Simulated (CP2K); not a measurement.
# C3H11AlO (SMILES C[Al-](C)(C)[OH2+]) at AM1

What is the energy change on altering one bond length of C3H11AlO at AM1? 

The calculation is run with CP2K 2026.2.

6 further runs of the same task are left out: 2 that didn't finish, 4 set aside as unsound or not needed.

**1. Starting point**

C3H11AlO: 16 atoms, total charge 0, spin state singlet. As SMILES, `C[Al-](C)(C)[OH2+]`. The shape is that of a PBE0-D4/def2-TZVP optimisation. This is one conformer, not always the lowest.

Bond lengths: C1–Al2 1.979 Å, Al2–C3 1.979 Å, Al2–C4 1.966 Å, Al2–O5 2.056 Å, C1–H6 1.097 Å, C1–H7 1.096 Å, C1–H8 1.097 Å, C3–H9 1.097 Å, C3–H10 1.097 Å, C3–H11 1.096 Å, C4–H12 1.095 Å, C4–H13 1.096 Å, C4–H14 1.095 Å, O5–H15 0.964 Å, O5–H16 0.964 Å. Some angles: C1–Al2–C3 117.8°, C1–Al2–C4 117.9°, C1–Al2–O5 96.3°, C3–Al2–C4 118.0°, C3–Al2–O5 96.3°, C4–Al2–O5 102.6°, Al2–C1–H6 113.5°, Al2–C1–H7 110.5°, Al2–C1–H8 113.0°, Al2–C3–H9 113.0°.

**2. A single-point energy at AM1**

Contents of molecule.inp:

```
&GLOBAL
    PROJECT_NAME molecule
    RUN_TYPE ENERGY
    PRINT_LEVEL MEDIUM
&END GLOBAL

&FORCE_EVAL
    METHOD QUICKSTEP
    &DFT
        CHARGE 0
        MULTIPLICITY 1
        &QS
            METHOD AM1
            EPS_DEFAULT 1.0E-10
            &SE
                &COULOMB
                    CUTOFF [angstrom] 50
                    RC_RANGE [angstrom] 0
                &END COULOMB
                &EXCHANGE
                    CUTOFF [angstrom] 50
                    RC_RANGE [angstrom] 0
                &END EXCHANGE
            &END SE
        &END QS
        &POISSON
            PERIODIC NONE
            POISSON_SOLVER ANALYTIC
        &END POISSON
        &SCF
            SCF_GUESS ATOMIC
            EPS_SCF 1.0E-06
            MAX_SCF 80
            &DIAGONALIZATION
                ALGORITHM STANDARD
            &END DIAGONALIZATION
            &MIXING
                METHOD DIRECT_P_MIXING
                ALPHA 0.4
            &END MIXING
        &END SCF
        &PRINT
            &MOMENTS
                PERIODIC F
                REFERENCE COM
                MAX_MOMENT 1
            &END MOMENTS
            &MO ON
                ENERGIES T
                OCCUPATION_NUMBERS T
                NDIGITS 6
                &EACH
                    QS_SCF 0
                &END EACH
                ADD_LAST NUMERIC
            &END MO
            &HIRSHFELD OFF
            &END HIRSHFELD
        &END PRINT
    &END DFT
    &SUBSYS
        &CELL
            ABC [angstrom] 14.5 14.5 14.5
            PERIODIC NONE
        &END CELL
        &COORD
            UNIT bohr
            C     -1.2056075     1.3664799    -3.2365528
            Al     0.1617228    -0.2655632    -0.1617228
            C      3.2105124     1.2365801     1.3993044
            C     -0.3982598    -3.9138874     0.2693427
            O     -2.3966263     1.2824248     2.3198089
            H     -1.1069071     3.4356733    -3.1874955
            H     -0.1304856     0.7835560    -4.9081101
            H     -3.1732470     0.8420620    -3.6239656
            H      3.4838046     0.6498768     3.3685502
            H      3.2263294     3.3081735     1.3549903
            H      4.9161792     0.6313386     0.3923071
            H     -0.0313695    -4.5452071     2.2056694
            H      0.8581435    -5.0109301    -0.9586203
            H     -2.3313740    -4.4774604    -0.2082100
            H     -1.5284861     2.3090752     3.5481120
            H     -3.5543292     2.3677890     1.4265543
        &END COORD
        &TOPOLOGY
            &CENTER_COORDINATES
            &END CENTER_COORDINATES
        &END TOPOLOGY
    &END SUBSYS
&END FORCE_EVAL
```

Launch:

```
OMP_NUM_THREADS=1 cp2k.psmp molecule.inp > molecule.out
```

Output:

```text
CP2K| version string:                                       CP2K version 2026.2
[...]
 GLOBAL| Method name                                                        CP2K
[...]
 GLOBAL| Run type                                                         ENERGY
[...]
                             - Atoms:                                         16
[...]
                             - Spherical basis functions:                     31
[...]
 Number of electrons:                                                         32
[...]
     1 P_Mix/Diag. 0.40E+00    0.0     0.86826885       -24.3401111320 -2.43E+01
[...]
    17 DIIS/Diag.  0.14E-06    0.0     0.00000014       -33.3091466766 -1.63E-12
  *** SCF run converged in    17 steps ***
  Core-core repulsion energy [eV]:                           2296.40780503799124
  Core Hamiltonian energy [eV]:                             -1412.65203239064408
  Two-electron integral energy [eV]:                        -3580.28749759670291
  Electronic energy [eV]:                                   -3202.79578118899553
  Total energy [eV]:                                         -906.38797615100464
  Atomic reference energy [eV]:                               903.44254259246077
  Heat of formation [kcal/mol]:                               -67.92331684403138
[...]
 SE_DIPOLE| Moment [Debye]          2.06794955      -2.78124041      -2.04826642
 SE_DIPOLE| Derivative [a.u.]       0.00000000       0.00000000       0.00000000
 ENERGY| Total FORCE_EVAL ( QS ) energy [hartree]            -33.309146676589179
[...]
```

Wall time 1.6 s (1 thread of Intel Xeon at 2.70GHz, shared host); peak memory 0.29 GiB.

**3. The distorted shape at the same level**

Contents of qs.inp:

```
&FORCE_EVAL
   METHOD Quickstep
   &DFT
      &QS
         METHOD AM1
         EPS_DEFAULT 1.0E-10
         &SE
            &COULOMB
               CUTOFF [angstrom] 50
               RC_RANGE [angstrom] 0
            &END COULOMB
            &EXCHANGE
               CUTOFF [angstrom] 50
               RC_RANGE [angstrom] 0
            &END EXCHANGE
         &END SE
      &END QS
      &POISSON
         PERIODIC NONE
         POISSON_SOLVER ANALYTIC
      &END POISSON
      &SCF
         SCF_GUESS ATOMIC
         EPS_SCF 1.0E-06
         MAX_SCF 80
         &DIAGONALIZATION
            ALGORITHM STANDARD
         &END DIAGONALIZATION
         &MIXING
            METHOD DIRECT_P_MIXING
            ALPHA 0.4
         &END MIXING
      &END SCF
      &PRINT
         &MOMENTS
            PERIODIC F
            REFERENCE COM
            MAX_MOMENT 1
         &END MOMENTS
         &MO ON
            ENERGIES T
            OCCUPATION_NUMBERS T
            NDIGITS 6
            &EACH
               QS_SCF 0
            &END EACH
            ADD_LAST NUMERIC
         &END MO
         &HIRSHFELD OFF
         &END HIRSHFELD
      &END PRINT
   &END DFT
   &SUBSYS
      &CELL
         ABC 14.7 14.5 14.7
         PERIODIC NONE
      &END CELL
      &COORD
         UNIT bohr
         C     -0.8218759     1.1342949    -3.6087627
         Al     0.5454543    -0.4977482    -0.5339327
         C      3.5942440     1.0043951     1.0270945
         C     -0.0145282    -4.1460723    -0.1028672
         O     -2.3966263     1.2824248     2.3198089
         H     -0.7231755     3.2034883    -3.5597054
         H      0.2532460     0.5513711    -5.2803200
         H     -2.7895154     0.6098770    -3.9961755
         H      3.8675362     0.4176918     2.9963403
         H      3.6100610     3.0759885     0.9827804
         H      5.2999108     0.3991536     0.0200972
         H      0.3523621    -4.7773920     1.8334595
         H      1.2418751    -5.2431151    -1.3308302
         H     -1.9476425    -4.7096454    -0.5804199
         H     -1.5284861     2.3090752     3.5481120
         H     -3.5543292     2.3677890     1.4265543
      &END COORD
      &TOPOLOGY
         &CENTER_COORDINATES
         &END CENTER_COORDINATES
      &END TOPOLOGY
   &END SUBSYS
&END FORCE_EVAL

&GLOBAL
   PROJECT_NAME qs
   RUN_TYPE ENERGY
   PRINT_LEVEL MEDIUM
&END GLOBAL
```

Launch:

```
OMP_NUM_THREADS=1 cp2k.psmp -i qs.inp > qs.out 2>&1
```

Output:

```text
CP2K| version string:                                       CP2K version 2026.2
[...]
 GLOBAL| Method name                                                        CP2K
[...]
 GLOBAL| Run type                                                         ENERGY
[...]
                             - Atoms:                                         16
[...]
                             - Spherical basis functions:                     31
[...]
 Number of electrons:                                                         32
[...]
     1 P_Mix/Diag. 0.40E+00    0.0     0.86838125       -24.3985572228 -2.44E+01
[...]
    17 DIIS/Diag.  0.15E-06    0.0     0.00000011       -33.3132629717 -1.70E-12
  *** SCF run converged in    17 steps ***
  Core-core repulsion energy [eV]:                           2239.49250039067738
  Core Hamiltonian energy [eV]:                             -1414.39740758886251
  Two-electron integral energy [eV]:                        -3463.19015807569303
  Electronic energy [eV]:                                   -3145.99248662670880
  Total energy [eV]:                                         -906.49998623603153
  Atomic reference energy [eV]:                               903.44254259246077
  Heat of formation [kcal/mol]:                               -70.50633097210108
[...]
 SE_DIPOLE| Moment [Debye]          1.65888144      -2.52349525      -1.65123092
 SE_DIPOLE| Derivative [a.u.]       0.00000000       0.00000000       0.00000000
 ENERGY| Total FORCE_EVAL ( QS ) energy [hartree]            -33.313262971652208
[...]
```

It took 1.5 s on 1 thread of Intel Xeon at 2.70GHz, shared host; peak memory 0.29 GiB.

**4. Summary of results**

Level: AM1.

| quantity | value |
| --- | --- |
| first shape: total energy | -33.30915 Eh |
| first shape: dipole moment | 4.03 D |
| first shape: HOMO energy | -9.75 eV |
| first shape: heat of formation | -67.9 kcal/mol |
| distorted shape: total energy | -33.31326 Eh |
| distorted shape: dipole moment | 3.44 D |
| distorted shape: HOMO energy | -9.83 eV |
| distorted shape: heat of formation | -70.5 kcal/mol |
| energy change with the Al2–O5 bond stretched from 2.056 to 2.365 Å | -0.112 eV |

**Reading.** With the Al2–O5 bond stretched from 2.056 to 2.365 Å the energy falls by 0.11 eV (10.8 kJ/mol). The first shape isn't relaxed at this level, so the change isn't measured from a minimum.
